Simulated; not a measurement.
# Lu2PN (ordered alloy on rocksalt lattice): Wannier runs under varied settings

Which of these Wannier inputs for Lu2PN (ordered alloy on rocksalt lattice) end well? Each is run as it stands.

Computed with an electronic-structure code (plane waves, PAW; the settings change from run to run, as each input shows, unless a step's input says otherwise).

4 further runs of the same task are left out: 4 that didn't finish.

## (1) The starting structure

It takes space group R-3m (No. 166, trigonal). The conventional cell has a = 3.585 Å, b = 3.585 Å, c = 18.099 Å, α = 90.00°, β = 90.00°, γ = 120.00°. N (site symmetry -3m) is surrounded by 6 Lu at 2.45 Å. Around P (site symmetry -3m) lie 6 Lu at 2.68 Å. Around Lu (site symmetry 3m) lie 3 N at 2.45 Å and 3 P at 2.68 Å.

Structure file:

```
N P Lu
1.0
     1.79246    1.03488    6.03304
    -1.79246    1.03488    6.03304
     0.00000   -2.06976    6.03304
N P Lu
1 1 2
Direct
  0.00000 0.00000 0.00000
  0.50000 0.50000 0.50000
  0.26084 0.26084 0.26084
  0.73916 0.73916 0.73916
```

Cell and atoms come from an earlier r2SCAN relaxation. No run includes spin-orbit coupling, which matters for Lu.

## (2) Try 1

The input, input.yaml:

```yaml
crystal:
  lattice:
    - [1.7924633145, 1.0348791771, 6.0330353937]
    - [-1.7924633145, 1.0348791771, 6.0330353937]
    - [0.0, -2.0697583543, 6.0330353937]
  atoms:
    - { symbol: "N", position: [1.0, 0.0, 0.0] }
    - { symbol: P, position: [0.5, 0.5, 0.5] }
    - { symbol: Lu, position: [0.2608427802, 0.2608427802, 0.2608427802] }
    - { symbol: Lu, position: [0.7391572198, 0.7391572198, 0.7391572198] }
kpoints:
  mp_grid: { grid: [6, 6, 6] }
  band_path:
    path:
      - [[0.0, 0.0, 0.0], [0.5, 0.5, 0.5], [0.8137170696032, 0.1862829303968, 0.5]]
      - [[0.5, -0.1862829303968, 0.1862829303968], [0.5, 2.625852087107e-17, -7.975996851105e-17], [0.0, 0.0, 0.0], [0.3431414651984, -0.3431414651984, -3.038323727418e-18]]
      - [[0.6568585348016, -1.816195117927e-17, 0.3431414651984], [0.5, -1.816195117927e-17, 0.5], [0.0, 0.0, 0.0]]
    npoints: 10
hamiltonian:
  xc: pbe
scf:
  occupations: { method: fermi_dirac, width: 0.02 }
  n_extra_bands: 6
output:
  forces: false
  stress: false
  eigenvalues: true
  wannier:
    kmesh: [6, 6, 6]
    projections:
      - { species: "N", l: s, shell: 2 }
      - { species: "N", l: p, shell: 2 }
      - { species: P, l: s, shell: 3 }
      - { species: P, l: p, shell: 3 }
    minimise: true
    write_hr: true
    conv_tol: 1.0e-08
    max_iter: 3000
```

Run with:

```
dft run input.yaml --threads 4 --pin off --max-ram 3686MiB --backend cpu --events-out ev --progress --plain --runs-dir out
```

The log of the run, cut to the lines that bear on the results:

```text
Warning: RAYON_NUM_THREADS=4 ignored (pool sized by the plan → 4); use --threads N
[...]
Lu: projections on atomic orbitals take those of the free atom [Kr 4d10] 4f14 5s2 5p6 5d1 6s2, of charge +0.00 (hamiltonian.pseudopotentials.projection_atoms); the dataset's partial waves leave at most 5.1e-5 of an orbital's norm unspanned inside its sphere
scf.n_extra_bands = 6 over 30 filled bands (N_el = 60.0): the run solves 36 bands
[...]
Pseudopotentials: kind: paw
Pseudopotential: N, paw, valence charge 5, recommended cutoff 420 eV (normal), N.paw
Pseudopotential: P, paw, valence charge 5, recommended cutoff 420 eV (normal), P.paw
Pseudopotential: Lu, paw, valence charge 25, recommended cutoff 420 eV (normal), Lu.paw
Functional definition: PBE
[...]
Crystal: 4 atoms, lattice volume = 67.147 Å³
Basis set: ecut = 420 eV, 1293 PW (Γ), FFT grids on a1−a3, a2−a3, a3
Bands: 36, of which v1, the nominal top of the filled ones, is band 30 counted from 1 (29 counted from 0)
Symmetry: 12 space group operations
Space group: R-3m (ITA 166), of the structure as read, at distance tolerance 4.1e-5 Å
k-points: 32 of 216
[...]
SCF iter   1: F=—  HF=-30610.535449 eV  |F-HF|=—  |Δ(HF+E_count)|=         —  Δρ=4.23e-3  dr2=3.04e-2  ethr=1.77e-3  ⟨swp⟩=7.1  Hψ=5643  notcnv=0
[...]
SCF iter   9: F=-30610.525216 eV  HF=-30610.525216 eV  |F-HF|=5.29e-8  |Δ(HF+E_count)|=   3.26e-8  Δρ=1.13e-5  dr2=8.15e-8  ethr=1.67e-10  ⟨swp⟩=11.1  Hψ=5592  notcnv=0
[...]
NSCF: frozen V_eff on 73 k-points
NSCF: frozen V_eff on 35 k-points
WARN: eigensolver did not converge in 14 slots of this pass, the one above among them; of largest residual over every band (k=20): 1 band(s) unlocked (lowest unlocked band 35, counted from 0; max residual 9.18e-1 eV among the unlocked bands, 9.18e-1 eV over every band); of lowest unlocked [...]
the Wannier pass solved 35 of the 216 points of its mesh, and has the states at the others by symmetry: states obtained by the crystal's operations at points that were solved too leave a residual of 4.33e-13 eV (read by the count's bands and the next), within 8.33e-6 eV
NSCF: frozen V_eff on 35 k-points
the Wannier pass solved 35 of the 216 points of its mesh, and has the states at the others by symmetry: states obtained by the crystal's operations at points that were solved too leave a residual of 6.06e-13 eV (read by the count's bands and the next), within 8.33e-6 eV
SCF converged after 9 iterations
Free energy (F): -30610.525216 eV
[...]
E sigma→0 (E₀):  -30610.524106 eV
Entropy (-TS):   -0.002220 eV (-0.555 meV/atom)
Fermi energy:    14.803695 eV
[...]
--- Band table (eV; the first three rows and the last of 32) ---
[...]
Wannier search: line search 1 of at most 3000: gauge-dependent spread (as the search counts it) 4.2856661 Å², largest recent change 3.4e-1 Å² and fall left 8.4e-4 Å² against conv_tol 1.0e-8 Å², 0 stops escaped
```

Run time: 14 s. Hardware: 4 threads of Arm Neoverse N1, shared host; peak memory 0.53 GiB.

The run ended, but the log doubts its result. The cause: the eigensolver left some bands unconverged. The analysis is set aside.

## (3) Try 2

Changes to input.yaml since step 2:

```diff
@@ -28,3 +28,3 @@
   wannier:
-    kmesh: [6, 6, 6]
+    kmesh: [4, 4, 4]
     projections:
```

Run with:

```
dft run input.yaml --threads 4 --pin off --max-ram 3686MiB --backend cpu --events-out ev --progress --plain --runs-dir out
```

The log of the run, cut to the lines that bear on the results:

```text
Warning: RAYON_NUM_THREADS=4 ignored (pool sized by the plan → 4); use --threads N
[...]
Lu: projections on atomic orbitals take those of the free atom [Kr 4d10] 4f14 5s2 5p6 5d1 6s2, of charge +0.00 (hamiltonian.pseudopotentials.projection_atoms); the dataset's partial waves leave at most 5.1e-5 of an orbital's norm unspanned inside its sphere
scf.n_extra_bands = 6 over 30 filled bands (N_el = 60.0): the run solves 36 bands
[...]
[... 5 set-up lines as earlier in the session ...]
[...]
Crystal: 4 atoms, lattice volume = 67.147 Å³
Basis set: ecut = 420 eV, 1293 PW (Γ), FFT grids on a1−a3, a2−a3, a3
Bands: 36, of which v1, the nominal top of the filled ones, is band 30 counted from 1 (29 counted from 0)
[... 1 set-up line as earlier in the session ...]
[...]
WARN: eigensolver did not converge in 7 slots of this pass, the one above among them; of largest residual over every band (k=13): 1 band(s) unlocked (lowest unlocked band 35, counted from 0; max residual 9.49e-2 eV among the unlocked bands, 9.49e-2 eV over every band); of lowest unlocked [...]
the Wannier pass solved 16 of the 64 points of its mesh, and has the states at the others by symmetry: states obtained by the crystal's operations at points that were solved too leave a residual of 4.60e-13 eV (read by the count's bands and the next), within 8.33e-6 eV
NSCF: frozen V_eff on 16 k-points
the Wannier pass solved 16 of the 64 points of its mesh, and has the states at the others by symmetry: states obtained by the crystal's operations at points that were solved too leave a residual of 3.91e-13 eV (read by the count's bands and the next), within 8.33e-6 eV
SCF converged after 9 iterations
Free energy (F): -30610.525216 eV
[...]
E sigma→0 (E₀):  -30610.524106 eV
Entropy (-TS):   -0.002220 eV (-0.555 meV/atom)
Fermi energy:    14.803695 eV
[...]
--- Band table (eV; the first three rows and the last of 32) ---
[...]
Wannier search: line search 1 of at most 3000: gauge-dependent spread (as the search counts it) 3.9509824 Å², largest recent change 2.5e-1 Å² and fall left 1.3e-3 Å² against conv_tol 1.0e-8 Å², 0 stops escaped
```

Run time: 8.7 s. Hardware: 4 threads of Arm Neoverse N1, shared host; peak memory 0.4 GiB.

The run ended, but the log doubts its result. The cause: the eigensolver left some bands unconverged. The analysis is set aside.

## (4) Try 3

Changes to input.yaml since step 3:

```diff
@@ -28,3 +28,3 @@
   wannier:
-    kmesh: [4, 4, 4]
+    kmesh: [8, 8, 8]
     projections:
```

Run with:

```
dft run input.yaml --threads 4 --pin off --max-ram 3686MiB --backend cpu --events-out ev --progress --plain --runs-dir out
```

The log of the run, cut to the lines that bear on the results:

```text
Warning: RAYON_NUM_THREADS=4 ignored (pool sized by the plan → 4); use --threads N
[...]
Lu: projections on atomic orbitals take those of the free atom [Kr 4d10] 4f14 5s2 5p6 5d1 6s2, of charge +0.00 (hamiltonian.pseudopotentials.projection_atoms); the dataset's partial waves leave at most 5.1e-5 of an orbital's norm unspanned inside its sphere
scf.n_extra_bands = 6 over 30 filled bands (N_el = 60.0): the run solves 36 bands
[...]
[... 5 set-up lines as earlier in the session ...]
[...]
Crystal: 4 atoms, lattice volume = 67.147 Å³
Basis set: ecut = 420 eV, 1293 PW (Γ), FFT grids on a1−a3, a2−a3, a3
Bands: 36, of which v1, the nominal top of the filled ones, is band 30 counted from 1 (29 counted from 0)
[... 1 set-up line as earlier in the session ...]
[...]
WARN: eigensolver did not converge in 29 slots of this pass, the one above among them; of largest residual over every band (k=54): 1 band(s) unlocked (lowest unlocked band 35, counted from 0; max residual 1.54e-1 eV among the unlocked bands, 1.54e-1 eV over every band); of lowest unlocked [...]
the Wannier pass solved 68 of the 512 points of its mesh, and has the states at the others by symmetry: states obtained by the crystal's operations at points that were solved too leave a residual of 4.93e-13 eV (read by the count's bands and the next), within 8.33e-6 eV
NSCF: frozen V_eff on 68 k-points
the Wannier pass solved 68 of the 512 points of its mesh, and has the states at the others by symmetry: states obtained by the crystal's operations at points that were solved too leave a residual of 4.88e-13 eV (read by the count's bands and the next), within 8.33e-6 eV
SCF converged after 9 iterations
Free energy (F): -30610.525216 eV
[...]
E sigma→0 (E₀):  -30610.524106 eV
Entropy (-TS):   -0.002220 eV (-0.555 meV/atom)
Fermi energy:    14.803695 eV
[...]
--- Band table (eV; the first three rows and the last of 32) ---
[...]
Wannier search: line search 1 of at most 3000: gauge-dependent spread (as the search counts it) 4.4322669 Å², largest recent change 4.0e-1 Å² and fall left 5.9e-4 Å² against conv_tol 1.0e-8 Å², 0 stops escaped
```

It took 24 s on 4 threads of Arm Neoverse N1, shared host; peak memory 0.85 GiB.

The run ended, but the log doubts its result. The cause: the eigensolver left some bands unconverged. The analysis is set aside.

## (5) Try 4

Changes to input.yaml since step 4:

```diff
@@ -28,8 +28,4 @@
   wannier:
-    kmesh: [8, 8, 8]
-    projections:
-      - { species: "N", l: s, shell: 2 }
-      - { species: "N", l: p, shell: 2 }
-      - { species: P, l: s, shell: 3 }
-      - { species: P, l: p, shell: 3 }
+    kmesh: [6, 6, 6]
+    projections: [{ species: "N", l: p, shell: 2 }, { species: P, l: p, shell: 3 }]
     minimise: true
```

Run with:

```
dft run input.yaml --threads 4 --pin off --max-ram 3686MiB --backend cpu --events-out ev --progress --plain --runs-dir out
```

The log of the run, cut to the lines that bear on the results:

```text
Warning: RAYON_NUM_THREADS=4 ignored (pool sized by the plan → 4); use --threads N
[...]
Lu: projections on atomic orbitals take those of the free atom [Kr 4d10] 4f14 5s2 5p6 5d1 6s2, of charge +0.00 (hamiltonian.pseudopotentials.projection_atoms); the dataset's partial waves leave at most 5.1e-5 of an orbital's norm unspanned inside its sphere
scf.n_extra_bands = 6 over 30 filled bands (N_el = 60.0): the run solves 36 bands
[...]
[... 5 set-up lines as earlier in the session ...]
[...]
Crystal: 4 atoms, lattice volume = 67.147 Å³
Basis set: ecut = 420 eV, 1293 PW (Γ), FFT grids on a1−a3, a2−a3, a3
Bands: 36, of which v1, the nominal top of the filled ones, is band 30 counted from 1 (29 counted from 0)
[... 1 set-up line as earlier in the session ...]
[...]
WARN: eigensolver did not converge in 14 slots of this pass, the one above among them; of largest residual over every band (k=20): 1 band(s) unlocked (lowest unlocked band 35, counted from 0; max residual 9.18e-1 eV among the unlocked bands, 9.18e-1 eV over every band); of lowest unlocked [...]
the Wannier pass solved 35 of the 216 points of its mesh, and has the states at the others by symmetry: states obtained by the crystal's operations at points that were solved too leave a residual of 4.33e-13 eV (read by the count's bands and the next), within 8.33e-6 eV
NSCF: frozen V_eff on 35 k-points
the Wannier pass solved 35 of the 216 points of its mesh, and has the states at the others by symmetry: states obtained by the crystal's operations at points that were solved too leave a residual of 6.37e-13 eV (read by the count's bands and the next), within 8.33e-6 eV
SCF converged after 9 iterations
Free energy (F): -30610.525216 eV
[...]
E sigma→0 (E₀):  -30610.524106 eV
Entropy (-TS):   -0.002220 eV (-0.555 meV/atom)
Fermi energy:    14.803695 eV
[...]
--- Band table (eV; the first three rows and the last of 32) ---
[...]
Wannier search: line search 1 of at most 3000: gauge-dependent spread (as the search counts it) 0.6989843 Å², largest recent change 6.9e-2 Å² and fall left 7.4e-5 Å² against conv_tol 1.0e-8 Å², 0 stops escaped
```

It took 13 s on 4 threads of Arm Neoverse N1, shared host; peak memory 0.51 GiB.

The run ended, but the log doubts its result. The cause: the eigensolver left some bands unconverged. The analysis is set aside.

## (6) Try 5

Changes to input.yaml since step 5:

```diff
@@ -29,3 +29,6 @@
     kmesh: [6, 6, 6]
-    projections: [{ species: "N", l: p, shell: 2 }, { species: P, l: p, shell: 3 }]
+    projections:
+      - { species: Lu, l: d, shell: 5 }
+      - { species: "N", l: p, shell: 2 }
+      - { species: P, l: p, shell: 3 }
     minimise: true
```

Run with:

```
dft run input.yaml --threads 4 --pin off --max-ram 3686MiB --backend cpu --events-out ev --progress --plain --runs-dir out
```

The log of the run, cut to the lines that bear on the results:

```text
Warning: RAYON_NUM_THREADS=4 ignored (pool sized by the plan → 4); use --threads N
[...]
Lu: projections on atomic orbitals take those of the free atom [Kr 4d10] 4f14 5s2 5p6 5d1 6s2, of charge +0.00 (hamiltonian.pseudopotentials.projection_atoms); the dataset's partial waves leave at most 5.1e-5 of an orbital's norm unspanned inside its sphere
scf.n_extra_bands = 6 over 30 filled bands (N_el = 60.0): the run solves 36 bands
[...]
[... 5 set-up lines as earlier in the session ...]
[...]
Crystal: 4 atoms, lattice volume = 67.147 Å³
Basis set: ecut = 420 eV, 1293 PW (Γ), FFT grids on a1−a3, a2−a3, a3
Bands: 36, of which v1, the nominal top of the filled ones, is band 30 counted from 1 (29 counted from 0)
[... 2 set-up lines as earlier in the session ...]
k-points: 32 of 216
[...]
WARN: eigensolver did not converge in 14 slots of this pass, the one above among them; of largest residual over every band (k=20): 1 band(s) unlocked (lowest unlocked band 35, counted from 0; max residual 9.18e-1 eV among the unlocked bands, 9.18e-1 eV over every band); of lowest unlocked [...]
NSCF: frozen V_eff on 35 k-points
the Wannier pass solved 35 of the 216 points of its mesh, and has the states at the others by symmetry: states obtained by the crystal's operations at points that were solved too leave a residual of 4.30e-13 eV (read by the count's bands and the next), within 8.33e-6 eV
SCF converged after 9 iterations
Free energy (F): -30610.525216 eV
[...]
E sigma→0 (E₀):  -30610.524106 eV
Entropy (-TS):   -0.002220 eV (-0.555 meV/atom)
Fermi energy:    14.803695 eV
[...]
--- Band table (eV; the first three rows and the last of 32) ---
[...]
Wannier search: line search 1 of at most 3000: gauge-dependent spread (as the search counts it) 5.1162896 Å², largest recent change 1.5e0 Å² and fall left 3.7e-3 Å² against conv_tol 1.0e-8 Å², 0 stops escaped
Wannier search: line search 100 of at most 3000: gauge-dependent spread (as the search counts it) 4.9888745 Å², largest recent change 6.5e-7 Å² and fall left 2.7e-8 Å² against conv_tol 1.0e-8 Å², 1 stop escaped
WARN: <dir> 400 periodic images of 400 elements of H(R) lie 4.88e-4 to 1.95e-3 Å beyond their element's nearest image, near the 9.77e-4 Å window within which an element is shared among its images; whether they share it moves the interpolated H(k) by 5.4e-2 eV (Frobenius norm, root mean [...]
```

Wall time 19 s (4 threads of Arm Neoverse N1, shared host); peak memory 0.59 GiB.

The run ended, but the log doubts its result. The cause: the eigensolver left some bands unconverged. The analysis is set aside.

## (7) Summary

```tsv
try	settings	ended	fault	time
1	PBE, 8 functions, 6×6×6	ended with warnings	the eigensolver left some bands unconverged	14 s
2	PBE, 8 functions, 4×4×4	ended with warnings	the eigensolver left some bands unconverged	8.7 s
3	PBE, 8 functions, 8×8×8	ended with warnings	the eigensolver left some bands unconverged	24 s
4	PBE, 6 functions, 6×6×6	ended with warnings	the eigensolver left some bands unconverged	13 s
5	PBE, 16 functions, 6×6×6	ended with warnings	the eigensolver left some bands unconverged	19 s
```

5 ended with warnings. No run passed without a fault or warning, so no result is quoted.
